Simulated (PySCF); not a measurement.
# OsCl2: structure of the quintet

The task is one start of a wider search on OsCl2: the quintet, built as bent. It is relaxed, tested by its Hessian and followed downhill if it is a saddle.

The runs use PySCF 2.14.0; B3LYP, basis Os def2-SVP with ECP60, Cl def2-SVP, scalar-relativistic core potentials, no spin–orbit coupling, density fitting.

## 1. Starting geometry

3 atoms, charge 0, spin multiplicity 5.

Bond lengths: Os1–Cl2 2.280 Å, Os1–Cl3 2.280 Å. Angles: Cl2–Os1–Cl3 110.0°.

```xyz
3
charge 0 multiplicity 5
Os    0.0000    0.0000    0.0000
Cl    1.8677    0.0000    1.3078
Cl   -1.8677    0.0000    1.3078
```

## 2. First SCF at the start

The steps below are one call of a driver around PySCF. For each, scf.py gives the equivalent set-up of the SCF; relaxations use the driver's own optimiser. After this first run the driver tries any further starts and a stability analysis.

The input, scf.py:

```python
from pyscf import gto, scf, dft
mol = gto.M(atom='''
Os     0.000000     0.000000     0.000000
Cl     1.867700     0.000000     1.307800
Cl    -1.867700     0.000000     1.307800''',
    basis={'Os': 'def2-SVP', 'Cl': 'def2-SVP'},
    ecp={'Os': 'def2-SVP'},
    charge=0, spin=4)
mf = dft.UKS(mol, xc='B3LYP')
mf.grids.atom_grid = (50, 194)
aux = {'Os': 'def2-universal-JKFIT', 'Cl': 'def2-universal-JKFIT'}
mf = mf.density_fit(auxbasis=aux)
mf.conv_tol = 1e-08
mf.diis_space = 10
mf.max_cycle = 60
mf.init_guess = 'minao'
mf.verbose = 4
mf.kernel()
```

Started as:

```console
$ OMP_NUM_THREADS=2 python axn.py task.json out
```

The log of the run:

```text
init E= -998.830409480799
[... the frontier-level lines of each cycle are left out ...]
cycle= 1 E= -1010.34895337693  delta_E= -11.5  |g|= 0.905  |ddm|= 5.74
cycle= 2 E= -1006.59712470496  delta_E= 3.75  |g|= 2.25  |ddm|= 5.03
cycle= 3 E= -1010.82913168114  delta_E= -4.23  |g|= 0.091  |ddm|= 4.75
cycle= 4 E= -1010.83616984688  delta_E= -0.00704  |g|= 0.0896  |ddm|= 0.339
cycle= 5 E= -1010.83915117312  delta_E= -0.00298  |g|= 0.0484  |ddm|= 0.115
cycle= 6 E= -1010.84060329868  delta_E= -0.00145  |g|= 0.0167  |ddm|= 0.0733
cycle= 7 E= -1010.84095335327  delta_E= -0.00035  |g|= 0.00373  |ddm|= 0.058
cycle= 8 E= -1010.84103719748  delta_E= -8.38e-05  |g|= 0.00272  |ddm|= 0.0241
cycle= 9 E= -1010.84118112455  delta_E= -0.000144  |g|= 0.00285  |ddm|= 0.0493
cycle= 10 E= -1010.84138825593  delta_E= -0.000207  |g|= 0.00288  |ddm|= 0.102
cycle= 11 E= -1010.84142387098  delta_E= -3.56e-05  |g|= 0.00186  |ddm|= 0.0264
cycle= 12 E= -1010.84146773082  delta_E= -4.39e-05  |g|= 0.000312  |ddm|= 0.0664
cycle= 13 E= -1010.84146880714  delta_E= -1.08e-06  |g|= 0.000239  |ddm|= 0.0118
cycle= 14 E= -1010.84146882218  delta_E= -1.5e-08  |g|= 6.46e-05  |ddm|= 0.00177
cycle= 15 E= -1010.84146885057  delta_E= -2.84e-08  |g|= 5.58e-05  |ddm|= 0.00236
cycle= 16 E= -1010.84146885389  delta_E= -3.32e-09  |g|= 3.04e-06  |ddm|= 0.000382
Extra cycle  E= -1010.8414688539  delta_E= -1.05e-11  |g|= 2.54e-06  |ddm|= 1.23e-05
converged SCF energy = -1010.8414688539  <S^2> = 6.011878  2S+1 = 5.0047489
```

This step, with its further starts and checks, ran for 23 s (2 threads of AMD EPYC (Zen 3), shared host).

The starts that the driver tried:

| start | energy (Eh) |
| --- | --- |
| the minimal-basis guess | -1010.841469 |
| a thermally smeared density | -1010.841469 |
| a smeared PBE density | -1010.841469 |

The test of internal stability and the other starts found no lower solution of this spin.

## 3. Relaxing the quintet from the bent start

The program finds C2v symmetry in the start, which this walk keeps. The walk stops when the largest gradient is under 0.0003 Eh/bohr and the energy has settled too.

Edit scf.py of step 2 so:

```diff
@@ -3,3 +3,3 @@
-Os     0.000000     0.000000     0.000000
-Cl     1.867700     0.000000     1.307800
-Cl    -1.867700     0.000000     1.307800''',
+Os     0.000000     0.000000    -0.349236
+Cl     1.867700     0.000000     0.958564
+Cl    -1.867700     0.000000     0.958564''',
@@ -16 +15,0 @@
-mf.init_guess = 'minao'
```

The optimiser's trace:

| step | energy (Eh) | change (kJ/mol) | largest symmetric gradient (Eh/bohr) |
| --- | --- | --- | --- |
| 0 | -1010.841469 | 0.00 | 0.02098 |
| 1 | -1010.848869 | -19.43 | 0.01707 |
| 2 | -1010.859616 | -47.65 | 0.01732 |
| 3 | -1010.863958 | -59.05 | 0.01448 |
| 4 | -1010.866928 | -66.84 | 0.00804 |
| 5 | -1010.868653 | -71.37 | 0.00292 |
| 6 | -1010.869022 | -72.34 | 0.00228 |
| 7 | -1010.869044 | -72.40 | 0.00317 |
| 8 | -1010.869100 | -72.55 | 0.00043 |
| 9 | -1010.869103 | -72.55 | 0.00004 |

The walk took 48 s.

End point (D∞h, 9 steps, 72.6 kJ/mol gained): Os–Cl 2.263 Å (×2); Cl–Os–Cl 179.9°.

## 4. Hessian and properties

The point is checked on the finer grid, and tightened if its gradient asks for it. The Hessian and the dipole derivatives come from central differences of analytic gradients, with steps of 0.02 bohr.

Edit scf.py of step 3 so:

```diff
@@ -3,3 +3,3 @@
-Os     0.000000     0.000000    -0.349236
-Cl     1.867700     0.000000     0.958564
-Cl    -1.867700     0.000000     0.958564''',
+Os     0.000000     0.000000    -0.000000
+Cl     2.262781     0.000000    -0.000000
+Cl    -2.262781     0.000000     0.000000''',
@@ -10 +10 @@
-mf.grids.atom_grid = (50, 194)
+mf.grids.atom_grid = (75, 302)
@@ -13 +13 @@
-mf.conv_tol = 1e-08
+mf.conv_tol = 1e-10
```

The driver hands on the density of the step before, so the log starts near convergence.

Log of the central SCF (cycles and frontier levels):

```text
init E= -1010.86909141545
[... the frontier-level lines of each cycle are left out ...]
cycle= 1 E= -1010.86909141539  delta_E= 5.75e-11  |g|= 1.25e-05  |ddm|= 2.46e-05
cycle= 2 E= -1010.86909141505  delta_E= 3.44e-10  |g|= 2.76e-05  |ddm|= 5.01e-05
cycle= 3 E= -1010.86909141549  delta_E= -4.47e-10  |g|= 9.06e-07  |ddm|= 3.4e-05
cycle= 4 E= -1010.8690914155  delta_E= -6.82e-12  |g|= 8.82e-07  |ddm|= 1.05e-05
Extra cycle  E= -1010.8690914155  delta_E= -5e-12  |g|= 1.06e-06  |ddm|= 6.81e-06
converged SCF energy = -1010.8690914155  <S^2> = 6.0113879  2S+1 = 5.0045531
```

The whole step took 48 s.

Geometry: D∞h; Os–Cl 2.263 Å (×2); Cl–Os–Cl 180.0°.

Modes, for the most abundant isotopes:

```tsv
symmetry	ω (cm⁻¹)	IR (km/mol)	type
πu	62	3.2	bend
σg+	380	0.0	stretch
σu+	397	87.9	stretch
```

All wavenumbers are real: a minimum.

Properties at this point:

```
Dipole moment                                                   : 0.00 D
Highest occupied level                                          : -7.20 eV
Lowest empty level                                              : -4.94 eV
Rotational constants                                            : 0.04708 cm⁻¹
Zero-point energy                                               : 5.4 kJ/mol
Principal polarisabilities                                      : 42.0, 42.0, 92.4 bohr³
Atomisation energy without zero-point energy                    : 702 kJ/mol
Principal traceless quadrupole moments about the centre of mass : -6.16, 3.08, 3.08 D Å
Entropy at 298.15 K and 1 bar (electronic part: spin only)      : 309.2 J/(mol K)
Heat capacity Cp at 298.15 K                                    : 58.1 J/(mol K)
Enthalpy at 298.15 K above 0 K                                  : 14.61 kJ/mol
Rotational symmetry number                                      : 2
Spin squared ⟨S²⟩                                               : 6.011
```

Charges (e) and bond orders:

| atom | Mulliken | Löwdin | polar tensor | spin (Mulliken) | Mayer order to Os1 |
| --- | --- | --- | --- | --- | --- |
| Os1 | 0.40 | -0.17 | 0.91 | 3.52 | – |
| Cl2,3 | -0.20 | 0.09 | -0.45 | 0.24 | 1.22 |

Outer orbital energies (eV). α occupied: -10.03, -10.03, -9.84, -9.54, -9.54, -8.71, -7.78, -7.78; empty: -0.53, -0.45, -0.45, 1.97. β occupied: -21.90, -12.00, -9.82, -9.82, -9.75, -9.04, -9.04, -7.20; empty: -4.94, -4.94, -4.13, -4.13.

Mulliken populations on Os1 (outside its core potential): s 3.21, p 6.31, d 6.06, f 0.03.

## 5. Summary of results

| quantity | value |
| --- | --- |
| minimum | quintet, D∞h |
| geometry | Os–Cl 2.263 Å (×2); Cl–Os–Cl 180.0° |
| wavenumbers (cm⁻¹) | 62 (πu), 380 (σg+), 397 (σu+) |
| dipole moment | 0.00 D |
| highest occupied, lowest empty level (either spin) | -7.20, -4.94 eV |
| polar-tensor charge of Os1 | +0.91 e |
| zero-point energy | 5.4 kJ/mol |
| entropy at 298.15 K | 309.2 J/(mol K) |
| atomisation energy (no zero-point energy) | 702 kJ/mol |
| ⟨S²⟩ | 6.011 |

What this shows: The bent start (C2v) ends in a minimum of D∞h symmetry. The strongest infrared band lies at 397 cm⁻¹ (σu+, stretch). Os1 has a polar-tensor charge of +0.9 e (a dipole derivative, not a static charge), yet symmetry cancels the bond dipoles. Most of the spin sits on Os1 (Mulliken spin 3.52, against 4 for the whole molecule). Other starts or spin states, not run here, may lie lower. One determinant may miss the lowest occupation of an open d or f shell. Spin–orbit coupling, left out here, can matter for elements this heavy.

The search up to here took 2 min.
